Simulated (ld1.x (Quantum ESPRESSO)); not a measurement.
# Cm: related potentials compared, part 3 of 4

One potential is built and tested. Then a few of its settings are changed, to learn what that costs or gains.

ld1.x (Quantum ESPRESSO) 7.5; first potential revPBE, fully relativistic. The steps go on from the part before.

## Step 5: Changed: functional PBEsol; local potential all-electron potential smoothed inside 1.20 bohr …

In full, the change is: functional PBEsol; local potential all-electron potential smoothed inside 1.20 bohr (lloc = -2).

Cm.in reads:

```
 &input
   title='Cm', zed=96., rel=2, dft='PBESOL', iswitch=3,
   config='[Rn] 5f7 6d0 7s0 7p0', rel_dist='average',
   nld=7, rlderiv=3.00, eminld=-8.0, emaxld=5.0, deld=0.04
 /
 &inputp
   pseudotype=3, lpaw=.true., tm=.true., lloc=-2, rcloc=1.20,
   nlcc=.true., new_core_ps=.true., rcore=1.40,
   which_augfun='BG', rmatch_augfun=1.65,
   file_pseudopw='Cm.UPF', file_wfcaegen='ae.wfc', file_wfcncgen='nc.wfc', file_beta='beta', file_chi='chi', file_wfcusgen='us.wfc'
 /
8
6S  1  0   2.00   0.00  1.75  2.00  0.0
7S  2  0   0.00   0.00  1.75  2.00  0.0
6P  2  1   6.00   0.00  2.50  2.70  0.0
7P  3  1   0.00   0.00  2.50  2.70  0.0
6D  3  2   0.00   0.00  2.10  2.75  0.0
6D  3  2   0.00  -0.35  2.10  2.75  0.0
5F  4  3   7.00   0.00  1.45  1.60  0.0
5F  4  3   0.00  -0.75  1.45  1.60  0.0
 &test
   configts(1)='5f7 6s2 6p6 6d0 7s0 7p0'
 /
```

The run is started by

```bash
$ ld1.x < Cm.in > Cm.out
```

What the program wrote to Cm.out (without the banner and most projector matrices):

```text
     Program LD1 v.7.5
     --------------------------- All-electron run ----------------------------

     Cm
     dirac relativistic calculation

     atomic number is 96.00
     dft =PBESOL   lsd =0 sic =0 latt =0  beta=0.20 tr2=1.0E-14
     Exchange-correlation= PBESOL
                           (   1   4  10   8   0   0   0)
     mesh =1295 r(mesh) = 100.54967 a.u. xmin = -7.00 dx = 0.01250
     1 Ry =  13.60569312 eV, c = 137.03599908

     n l j   nl                  e(Ry)          e(Ha)          e(eV)
     Spin orbit split results
     1 0 0.5 1S 1( 2.00)     -9453.8653     -4726.9327   -128626.3907
     2 0 0.5 2S 1( 2.00)     -1796.2379      -898.1190    -24439.0617
     2 1 0.5 2P 1( 2.00)     -1733.8447      -866.9224    -23590.1592
     2 1 1.5 2P 1( 4.00)     -1385.3002      -692.6501    -18847.9689
     3 0 0.5 3S 1( 2.00)      -461.0510      -230.5255     -6272.9181
     3 1 0.5 3P 1( 2.00)      -432.8105      -216.4052     -5888.6863
     3 1 1.5 3P 1( 4.00)      -351.5945      -175.7973     -4783.6874
     4 0 0.5 4S 1( 2.00)      -121.8415       -60.9207     -1657.7377
     4 1 0.5 4P 1( 2.00)      -108.9874       -54.4937     -1482.8486
     4 1 1.5 4P 1( 4.00)       -87.3508       -43.6754     -1188.4678
     3 2 1.5 3D 1( 4.00)      -307.8739      -153.9369     -4188.8374
     3 2 2.5 3D 1( 6.00)      -291.8220      -145.9110     -3970.4400
     5 0 0.5 5S 1( 2.00)       -29.1240       -14.5620      -396.2523
     5 1 0.5 5P 1( 2.00)       -23.9761       -11.9881      -326.2117
     5 1 1.5 5P 1( 4.00)       -18.5753        -9.2877      -252.7302
     4 2 1.5 4D 1( 4.00)       -67.1973       -33.5986      -914.2657
     4 2 2.5 4D 1( 6.00)       -63.2821       -31.6410      -860.9965
     6 0 0.5 6S 1( 2.00)        -5.8630        -2.9315       -79.7698
     5 2 1.5 5D 1( 4.00)       -11.0863        -5.5431      -150.8364
     5 2 2.5 5D 1( 6.00)       -10.2810        -5.1405      -139.8800
     4 3 2.5 4F 1( 6.00)       -36.7368       -18.3684      -499.8300
     4 3 3.5 4F 1( 8.00)       -35.6796       -17.8398      -485.4458
     6 1 0.5 6P 1( 2.00)        -4.3326        -2.1663       -58.9483
     6 1 1.5 6P 1( 4.00)        -3.4332        -1.7166       -46.7110
     5 3 2.5 5F 1( 3.00)        -2.2988        -1.1494       -31.2768
     5 3 3.5 5F 1( 4.00)        -2.1941        -1.0970       -29.8516
     6 2 1.5 6D 1( 0.00)        -1.7371        -0.8685       -23.6343
     6 2 2.5 6D 1( 0.00)        -1.6632        -0.8316       -22.6286
     7 0 0.5 7S 1( 0.00)        -1.6965        -0.8483       -23.0827
     7 1 0.5 7P 1( 0.00)        -1.3286        -0.6643       -18.0767
     7 1 1.5 7P 1( 0.00)        -1.1707        -0.5853       -15.9278
     Averaged results
     1 0     1S 1( 2.00)     -9453.8653     -4726.9327   -128626.3907
     2 0     2S 1( 2.00)     -1796.2379      -898.1190    -24439.0617
     2 1     2P 1( 6.00)     -1501.4817      -750.7408    -20428.6990
     3 0     3S 1( 2.00)      -461.0510      -230.5255     -6272.9181
     3 1     3P 1( 6.00)      -378.6665      -189.3333     -5152.0204
     4 0     4S 1( 2.00)      -121.8415       -60.9207     -1657.7377
     4 1     4P 1( 6.00)       -94.5630       -47.2815     -1286.5947
     3 2     3D 1(10.00)      -298.2427      -149.1214     -4057.7990
     5 0     5S 1( 2.00)       -29.1240       -14.5620      -396.2523
     5 1     5P 1( 6.00)       -20.3756       -10.1878      -277.2240
     4 2     4D 1(10.00)       -64.8482       -32.4241      -882.3042
     6 0     6S 1( 2.00)        -5.8630        -2.9315       -79.7698
     5 2     5D 1(10.00)       -10.6031        -5.3016      -144.2626
     4 3     4F 1(14.00)       -36.1327       -18.0664      -491.6105
     6 1     6P 1( 6.00)        -3.7330        -1.8665       -50.7901
     5 3     5F 1( 7.00)        -2.2389        -1.1195       -30.4624
     6 2     6D 1( 0.00)        -1.6927        -0.8464       -23.0309
     7 0     7S 1( 0.00)        -1.6965        -0.8483       -23.0827
     7 1     7P 1( 0.00)        -1.2233        -0.6117       -16.6441

     final scf error:  2.6E-15 reached in  35 iterations

     Etot =  -62714.906698 Ry,  -31357.453349 Ha, -853279.774777 eV

     Ekin =   78975.928179 Ry,   39487.964090 Ha, 1074522.242912 eV
     Encl = -163721.779368 Ry,  -81860.889684 Ha,-2227548.287625 eV
     Eh   =   23051.655029 Ry,   11525.827514 Ha,  313633.744299 eV
     Exc  =   -1020.710539 Ry,    -510.355270 Ha,  -13887.474363 eV

     normalization and overlap integrals

     [...]
     ------------------------ End of All-electron run ------------------------

     --------------------- Generating PAW atomic setup --------------------

      Generating local potential from pseudized AE potential:
      Matching radius rcloc =   1.2000
      Enforcing V''(0)=0 (lloc=-2)

      Local pseudo, rcloc= 1.204 Estimated cut-off energy=    22.00 Ry

      Computing core charge for nlcc:

       r > 1.42 : true rho core
      Core charge pseudized with two Bessel functions
      Integrated core pseudo-charge :  11.80

     Fully relativistic calculation: |psi|^2

     Wfc 6S LC norm =  0.99964551 SC norm =  0.00035447 missing  0.00000002
     Speed at rcutus      0.612 a.u.,  v/c =  0.004463,  (v/c)^2 = -0.00001992

     Wfc 7S LC norm =  0.99992688 SC norm =  0.00007016 missing  0.00000296
     Speed at rcutus      0.635 a.u.,  v/c =  0.004636,  (v/c)^2 =  0.00002149

     Wfc 6P LC norm =  0.99971350 SC norm =  0.00028646 missing  0.00000005
     Speed at rcutus      0.313 a.u.,  v/c =  0.002283,  (v/c)^2 = -0.00000521

     Wfc 6P LC norm =  0.99978515 SC norm =  0.00021447 missing  0.00000039
     Speed at rcutus      0.315 a.u.,  v/c =  0.002301,  (v/c)^2 = -0.00000529

     Wfc 7P LC norm =  0.99994340 SC norm =  0.00005614 missing  0.00000046
     Speed at rcutus      0.660 a.u.,  v/c =  0.004819,  (v/c)^2 =  0.00002322

     Wfc 7P LC norm =  0.99995250 SC norm =  0.00004276 missing  0.00000474
     Speed at rcutus      0.496 a.u.,  v/c =  0.003620,  (v/c)^2 =  0.00001310

     Wfc 6D LC norm =  0.99988957 SC norm =  0.00011030 missing  0.00000012
     Speed at rcutus      0.574 a.u.,  v/c =  0.004190,  (v/c)^2 =  0.00001756

     Wfc 6D LC norm =  0.99989785 SC norm =  0.00009851 missing  0.00000364
     Speed at rcutus      0.615 a.u.,  v/c =  0.004490,  (v/c)^2 =  0.00002016

     Wfc 5F LC norm =  0.99957221 SC norm =  0.00042778 missing  0.00000001
     Speed at rcutus      1.300 a.u.,  v/c =  0.009484,  (v/c)^2 =  0.00008994

     Wfc 5F LC norm =  0.99959170 SC norm =  0.00040806 missing  0.00000023
     Speed at rcutus      1.346 a.u.,  v/c =  0.009823,  (v/c)^2 =  0.00009648
      Wfc-us  6S rcutus= 1.985  Estimated cut-off energy=    13.89 Ry
      Wfc-us  7S rcutus= 1.985  Estimated cut-off energy=    27.46 Ry
      Wfc-us  6P rcutus= 2.680  Estimated cut-off energy=    12.41 Ry
      Wfc-us  6P rcutus= 2.680  Estimated cut-off energy=    12.04 Ry
      Wfc-us  7P rcutus= 2.680  Estimated cut-off energy=     9.54 Ry
      Wfc-us  7P rcutus= 2.680  Estimated cut-off energy=    22.44 Ry
      Wfc-us  6D rcutus= 2.747  Estimated cut-off energy=    15.45 Ry
      Wfc-us  6D rcutus= 2.747  Estimated cut-off energy=    15.36 Ry
      Wfc-us  6D rcutus= 2.747  Estimated cut-off energy=    24.56 Ry
      Wfc-us  6D rcutus= 2.747  Estimated cut-off energy=    23.14 Ry
      Wfc-us  5F rcutus= 1.585  Estimated cut-off energy=    63.34 Ry
      Wfc-us  5F rcutus= 1.585  Estimated cut-off energy=    63.20 Ry
      Wfc-us  5F rcutus= 1.585  Estimated cut-off energy=    84.79 Ry
      Wfc-us  5F rcutus= 1.585  Estimated cut-off energy=    80.42 Ry

     Required augmentation: BG   radius:    1.650000
     Message from routine us2paw:
     WARNING: using Bloechl style augmentation functions is not a good idea, as analytical overlap are not implemented in pwscf: use BESSEL or GAUSS instead.
     Message from routine us2paw:
     WARNING: using Bloechl style augmentation functions is not a good idea, as analytical overlap are not implemented in pwscf: use BESSEL or GAUSS instead.
     Message from routine us2paw:
     WARNING: using Bloechl style augmentation functions is not a good idea, as analytical overlap are not implemented in pwscf: use BESSEL or GAUSS instead.
     Message from routine us2paw:
     WARNING: using Bloechl style augmentation functions is not a good idea, as analytical overlap are not implemented in pwscf: use BESSEL or GAUSS instead.
     [... 1 repeated line left out ...]
     WARNING: using Bloechl style augmentation functions is not a good idea, as analytical overlap are not implemented in pwscf: use BESSEL or GAUSS instead.
     [... 1 repeated line left out ...]
     WARNING: using Bloechl style augmentation functions is not a good idea, as analytical overlap are not implemented in pwscf: use BESSEL or GAUSS instead.
     [... 1 repeated line left out ...]
     WARNING: using Bloechl style augmentation functions is not a good idea, as analytical overlap are not implemented in pwscf: use BESSEL or GAUSS instead.
     [... 1 repeated line left out ...]
     WARNING: using Bloechl style augmentation functions is not a good idea, as analytical overlap are not implemented in pwscf: use BESSEL or GAUSS instead.
     [... 1 repeated line left out ...]
     WARNING: using Bloechl style augmentation functions is not a good idea, as analytical overlap are not implemented in pwscf: use BESSEL or GAUSS instead.
     [... 1 repeated line left out ...]
     WARNING: using Bloechl style augmentation functions is not a good idea, as analytical overlap are not implemented in pwscf: use BESSEL or GAUSS instead.
     [... 1 repeated line left out ...]
     WARNING: using Bloechl style augmentation functions is not a good idea, as analytical overlap are not implemented in pwscf: use BESSEL or GAUSS instead.
     [... 1 repeated line left out ...]
     WARNING: using Bloechl style augmentation functions is not a good idea, as analytical overlap are not implemented in pwscf: use BESSEL or GAUSS instead.
     [... 1 repeated line left out ...]
     WARNING: using Bloechl style augmentation functions is not a good idea, as analytical overlap are not implemented in pwscf: use BESSEL or GAUSS instead.
     [... 1 repeated line left out ...]
     WARNING: using Bloechl style augmentation functions is not a good idea, as analytical overlap are not implemented in pwscf: use BESSEL or GAUSS instead.
     [... 1 repeated line left out ...]
     WARNING: using Bloechl style augmentation functions is not a good idea, as analytical overlap are not implemented in pwscf: use BESSEL or GAUSS instead.
     [... 1 repeated line left out ...]
     WARNING: using Bloechl style augmentation functions is not a good idea, as analytical overlap are not implemented in pwscf: use BESSEL or GAUSS instead.
     [... 1 repeated line left out ...]
     WARNING: using Bloechl style augmentation functions is not a good idea, as analytical overlap are not implemented in pwscf: use BESSEL or GAUSS instead.
     [... 1 repeated line left out ...]
     WARNING: using Bloechl style augmentation functions is not a good idea, as analytical overlap are not implemented in pwscf: use BESSEL or GAUSS instead.
     [... 1 repeated line left out ...]
     WARNING: using Bloechl style augmentation functions is not a good idea, as analytical overlap are not implemented in pwscf: use BESSEL or GAUSS instead.
     [... 1 repeated line left out ...]
     WARNING: using Bloechl style augmentation functions is not a good idea, as analytical overlap are not implemented in pwscf: use BESSEL or GAUSS instead.
     [... 1 repeated line left out ...]
     WARNING: using Bloechl style augmentation functions is not a good idea, as analytical overlap are not implemented in pwscf: use BESSEL or GAUSS instead.
     [... 1 repeated line left out ...]
     WARNING: using Bloechl style augmentation functions is not a good idea, as analytical overlap are not implemented in pwscf: use BESSEL or GAUSS instead.
     [... 1 repeated line left out ...]
     WARNING: using Bloechl style augmentation functions is not a good idea, as analytical overlap are not implemented in pwscf: use BESSEL or GAUSS instead.
     [... 1 repeated line left out ...]
     WARNING: using Bloechl style augmentation functions is not a good idea, as analytical overlap are not implemented in pwscf: use BESSEL or GAUSS instead.
     [... 1 repeated line left out ...]
     WARNING: using Bloechl style augmentation functions is not a good idea, as analytical overlap are not implemented in pwscf: use BESSEL or GAUSS instead.
     [... 1 repeated line left out ...]
     WARNING: using Bloechl style augmentation functions is not a good idea, as analytical overlap are not implemented in pwscf: use BESSEL or GAUSS instead.
     [... 1 repeated line left out ...]
     WARNING: using Bloechl style augmentation functions is not a good idea, as analytical overlap are not implemented in pwscf: use BESSEL or GAUSS instead.
     [... 1 repeated line left out ...]
     WARNING: using Bloechl style augmentation functions is not a good idea, as analytical overlap are not implemented in pwscf: use BESSEL or GAUSS instead.
     Gaussians generated with zeta:    11.881600

     Estimated PAW energy =-1180.549930 Ryd

     The PAW screened D coefficients
    22.82781    10.89803     0.00000     0.00000     0.00000     0.00000
     0.00000     0.00000     0.00000     0.00000     0.00000     0.00000
     0.00000     0.00000
    10.89803     5.33281     0.00000     0.00000     0.00000     0.00000
     0.00000     0.00000     0.00000     0.00000     0.00000     0.00000
     0.00000     0.00000
     0.00000     0.00000     0.39707     0.00000    -0.65525     0.00000
     0.00000     0.00000     0.00000     0.00000     0.00000     0.00000
     0.00000     0.00000
     0.00000     0.00000     0.00000     2.90532     0.00000     4.20285
     0.00000     0.00000     0.00000     0.00000     0.00000     0.00000
     0.00000     0.00000
     0.00000     0.00000    -0.65525     0.00000     0.07749     0.00000
     0.00000     0.00000     0.00000     0.00000     0.00000     0.00000
     0.00000     0.00000
     0.00000     0.00000     0.00000     4.20285     0.00000     4.25247
     0.00000     0.00000     0.00000     0.00000     0.00000     0.00000
     0.00000     0.00000
     0.00000     0.00000     0.00000     0.00000     0.00000     0.00000
     0.74725     0.00000     0.90379     0.00000     0.00000     0.00000
     0.00000     0.00000
     0.00000     0.00000     0.00000     0.00000     0.00000     0.00000
     0.00000     0.80011     0.00000     0.81454     0.00000     0.00000
     0.00000     0.00000
     0.00000     0.00000     0.00000     0.00000     0.00000     0.00000
     0.90379     0.00000     0.96383     0.00000     0.00000     0.00000
     0.00000     0.00000
     0.00000     0.00000     0.00000     0.00000     0.00000     0.00000
     0.00000     0.81454     0.00000     0.80310     0.00000     0.00000
     0.00000     0.00000
     0.00000     0.00000     0.00000     0.00000     0.00000     0.00000
     0.00000     0.00000     0.00000     0.00000    -2.02448     0.00000
    -1.14224     0.00000
     0.00000     0.00000     0.00000     0.00000     0.00000     0.00000
     0.00000     0.00000     0.00000     0.00000     0.00000    -1.87396
     0.00000    -1.07213
     0.00000     0.00000     0.00000     0.00000     0.00000     0.00000
     0.00000     0.00000     0.00000     0.00000    -1.14224     0.00000
    -0.68067     0.00000
     0.00000     0.00000     0.00000     0.00000     0.00000     0.00000
     0.00000     0.00000     0.00000     0.00000     0.00000    -1.07213
     0.00000    -0.61930

     The PAW descreened D coefficients (US)
    -6.42777    -2.90770     0.00000     0.00000     0.00000     0.00000
     0.00000     0.00000     0.00000     0.00000     0.00000     0.00000
     0.00000     0.00000
    -2.90770    -1.55221     0.00000     0.00000     0.00000     0.00000
     0.00000     0.00000     0.00000     0.00000     0.00000     0.00000
     0.00000     0.00000
     0.00000     0.00000    10.06231     0.00000     6.67858     0.00000
     0.00000     0.00000     0.00000     0.00000     0.00000     0.00000
     0.00000     0.00000
     0.00000     0.00000     0.00000     1.95581     0.00000    -5.83591
     0.00000     0.00000     0.00000     0.00000     0.00000     0.00000
     0.00000     0.00000
     0.00000     0.00000     6.67858     0.00000     1.87058     0.00000
     0.00000     0.00000     0.00000     0.00000     0.00000     0.00000
     0.00000     0.00000
     0.00000     0.00000     0.00000    -5.83591     0.00000    -7.90584
     0.00000     0.00000     0.00000     0.00000     0.00000     0.00000
     0.00000     0.00000
     0.00000     0.00000     0.00000     0.00000     0.00000     0.00000
     0.18899     0.00000    -0.98166     0.00000     0.00000     0.00000
     0.00000     0.00000
     0.00000     0.00000     0.00000     0.00000     0.00000     0.00000
     0.00000    -0.52478     0.00000    -0.83910     0.00000     0.00000
     0.00000     0.00000
     0.00000     0.00000     0.00000     0.00000     0.00000     0.00000
    -0.98166     0.00000    -1.98313     0.00000     0.00000     0.00000
     0.00000     0.00000
     0.00000     0.00000     0.00000     0.00000     0.00000     0.00000
     0.00000    -0.83910     0.00000    -1.14884     0.00000     0.00000
     0.00000     0.00000
     0.00000     0.00000     0.00000     0.00000     0.00000     0.00000
     0.00000     0.00000     0.00000     0.00000     8.53272     0.00000
     5.35763     0.00000
     0.00000     0.00000     0.00000     0.00000     0.00000     0.00000
     0.00000     0.00000     0.00000     0.00000     0.00000     7.94736
     0.00000     5.19620
     0.00000     0.00000     0.00000     0.00000     0.00000     0.00000
     0.00000     0.00000     0.00000     0.00000     5.35763     0.00000
     3.34634     0.00000
     0.00000     0.00000     0.00000     0.00000     0.00000     0.00000
     0.00000     0.00000     0.00000     0.00000     0.00000     5.19620
     0.00000     3.40105

     ------------------- End of pseudopotential generation -------------------

     [... the all-electron block is printed once more ...]


     Computing logarithmic derivative in   3.01748
     Computing logarithmic derivative in   3.01748
     Computing the partial wave expansion
     R is outside the sphere for l=    0 j= 0.50
     R is outside the sphere for l=    0 j= 0.50
     R is outside the sphere for l=    1 j= 0.50
     R is outside the sphere for l=    1 j= 0.50
     R is outside the sphere for l=    1 j= 1.50
     R is outside the sphere for l=    1 j= 1.50
     R is outside the sphere for l=    2 j= 1.50
     R is outside the sphere for l=    2 j= 1.50
     R is outside the sphere for l=    2 j= 2.50
     R is outside the sphere for l=    2 j= 2.50
     R is outside the sphere for l=    3 j= 2.50
     R is outside the sphere for l=    3 j= 2.50
     R is outside the sphere for l=    3 j= 3.50
     R is outside the sphere for l=    3 j= 3.50

     ---------------------- Testing the pseudopotential ----------------------

     Cm
     dirac relativistic calculation

     atomic number is 96.00   valence charge is 18.00
     dft = SLA  PW   PSX  PSC   lsd =0 sic =0 latt =0  beta=0.20 tr2=1.0E-14
     mesh =1295 r(mesh) = 100.54967 xmin = -7.00 dx = 0.01250

     n l  j  nl             e AE (Ry)       e PS (Ry)    De AE-PS (Ry)
     4 3 2.5 5F   1( 3.00)       -2.29880       -2.29880       -0.00000
     4 3 3.5 5F   1( 4.00)       -2.19405       -2.19407        0.00001
     1 0 0.5 6S   1( 2.00)       -5.86297       -5.86298        0.00000
     2 1 0.5 6P   1( 2.00)       -4.33262       -4.33262        0.00000
     2 1 1.5 6P   1( 4.00)       -3.43319       -3.43319        0.00000
     3 2 1.5 6D   1( 0.00)       -1.73709       -1.73709        0.00000
     3 2 2.5 6D   1( 0.00)       -1.66317       -1.66317        0.00000
     2 0 0.5 7S   1( 0.00)       -1.69654       -1.69654       -0.00000
     3 1 0.5 7P   1( 0.00)       -1.32862       -1.32861       -0.00000
     3 1 1.5 7P   1( 0.00)       -1.17067       -1.17067        0.00000

     eps = 4.6E-15  iter = 36

     Etot =  -62714.906698 Ry,  -31357.453349 Ha, -853279.774777 eV
     Etotps = -1180.549943 Ry,    -590.274971 Ha,  -16062.200234 eV

     Ekin =     402.530737 Ry,     201.265369 Ha,    5476.709681 eV
     Encl =    -707.497806 Ry,    -353.748903 Ha,   -9625.998035 eV
     Ehrt =     145.127652 Ry,      72.563826 Ha,    1974.562299 eV
     Ecxc =   -1020.710526 Ry,    -510.355263 Ha,  -13887.474179 eV
     (Ecc =     -23.503406 Ry,     -11.751703 Ha,    -319.780125 eV)

     ---------------------- End of pseudopotential test ----------------------
```

Wall time 3.3 s (1 thread, shared host). (Generation and the later configuration tests together.)

The test run was repeated on this file; only its results are given.

Cm.test.in reads:

```
 &input
   title='Cm', zed=96., rel=2, dft='PBESOL', iswitch=2,
   config='[Rn] 5f7 6d0 7s0 7p0', rel_dist='average'
 /
 &test
   file_pseudo='Cm.UPF', nconf=8,
   configts(1)='5f7 6s2 6p6 6d0 7s0 7p0',
   configts(2)='5f7 6s2 6p6 6d1 7s2 7p0',
   configts(3)='5f7 6s2 6p6 6d1 7s1 7p0',
   configts(4)='5f7 6s2 6p6 6d1 7s0 7p0',
   configts(5)='5f8 6s2 6p6 6d0 7s1 7p0',
   configts(6)='5f7 6s2 6p6 6d0 7s2 7p1',
   configts(7)='5f7 6s2 6p6 6d1 7s0 7p1',
   configts(8)='5f8 6s2 6p6 6d0 7s2 7p0'
 /
```

7 tests gave no usable energy difference (5f7 6s2 6p6 6d1 7s2 7p0; 5f7 6s2 6p6 6d1 7s1 7p0; 5f7 6s2 6p6 6d1 7s0 7p0; 5f8 6s2 6p6 6d0 7s1 7p0; others); the test run stopped with "negative rho".

With this change the phase difference near zero goes from 0.04 to 0.79 rad.

(Continued in part 4 of 4.)
